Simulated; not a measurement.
# Sn2NO2: the cost of one run

Computed with an electronic-structure code (DFT PBE+D3(BJ), scalar-relativistic, plane waves, PAW, unless a step's input says otherwise).

6 further runs of the same task are left out: 6 set aside as unsound or not needed. Runs told in other sessions of the task aren't counted.

### 1 The structure to begin with

Symmetry: Cm, No. 8, monoclinic system. The conventional cell has a = 5.403 Å, b = 5.403 Å, c = 19.363 Å, α = 90.00°, β = 90.00°, γ = 90.00°. Sn (site symmetry m) is surrounded by 4 O at 2.25 Å. O (site symmetry 1) has 4 Sn at 2.25 Å in its first shell of neighbours. Sn (site symmetry m) has 1 N at 2.10 Å and 4 O at 2.25 Å in its first shell of neighbours. N (site symmetry m) has 1 Sn at 2.10 Å in its first shell of neighbours.

Structure file:

```xyz
5
Lattice="3.8202 0.0000 0.0000 0.0000 3.8202 0.0000 0.0000 0.0000 19.3630" Properties=species:S:1:pos:R:3 pbc="T T T"
Sn    1.9101    0.0000    4.0000
O     0.0000    0.0000    5.1815
O     1.9101    1.9101    5.1815
Sn    0.0000    1.9101    6.3630
N     0.9550    2.8651    7.9730
```

This is the geometry of the first run shown, built on a cell relaxed beforehand with the same method.

### 2 The scan

Atoms count from 1 in the order of the input.

N is moved along a line over the surface and along the normal, above a rigid substrate.

First coordinate, position of N5 along the diagonal of the surface cell, from above Sn4: 8 values from 0.00 to 4.73 Å, periodic. Second coordinate, height of N5 above the plane of Sn4: 8 values from −0.30 to 3.85 Å.

Nothing else is relaxed. Points are written as (first, second).

### 3 The run at (1.35 Å, 1.61 Å)

The cell repeats along c, and a dipole correction in the vacuum removes the field between the copies.

File input.yaml:

```yaml
crystal:
  lattice:
    - [3.8201712201, 0.0, 0.0]
    - [0.0, 3.8201712201, 0.0]
    - [0.0, 0.0, 19.3630353962]
  atoms:
    - { symbol: Sn, position: [0.5, 0.0, 0.2065791813] }
    - { symbol: O, position: [0.0, 0.0, 0.267598421] }
    - { symbol: O, position: [0.5, 0.5, 0.267598421] }
    - { symbol: Sn, position: [0.0, 0.5, 0.3286176607] }
    - { symbol: "N", position: [0.25, 0.75, 0.4117657812], spin: 3.0 }
basis:
  ecutwfc: 420
kpoints:
  mp_grid: { grid: [7, 7, 1] }
hamiltonian:
  xc: pbe
  pseudopotentials: { kind: paw, paw: { folder: soft_1 } }
  dispersion: d3bj
scf:
  occupations: { method: gaussian, width: 0.05 }
output:
  forces: true
  eigenvalues: true
  populations: true
magnetization:
  spin_polarized: true
efield:
  axis: 3
  dipole_correction: true
  ramp_width: 0.04
```

Run with:

```sh
dft run input.yaml --threads 1 --pin off --max-ram 3072MiB --backend cpu --events-out ev --progress --plain --runs-dir out
```

What time and memory should one allow on 1 thread of AMD EPYC 9R45 (Zen 5), shared host?

About 15 s, with a peak of 0.58 GiB.
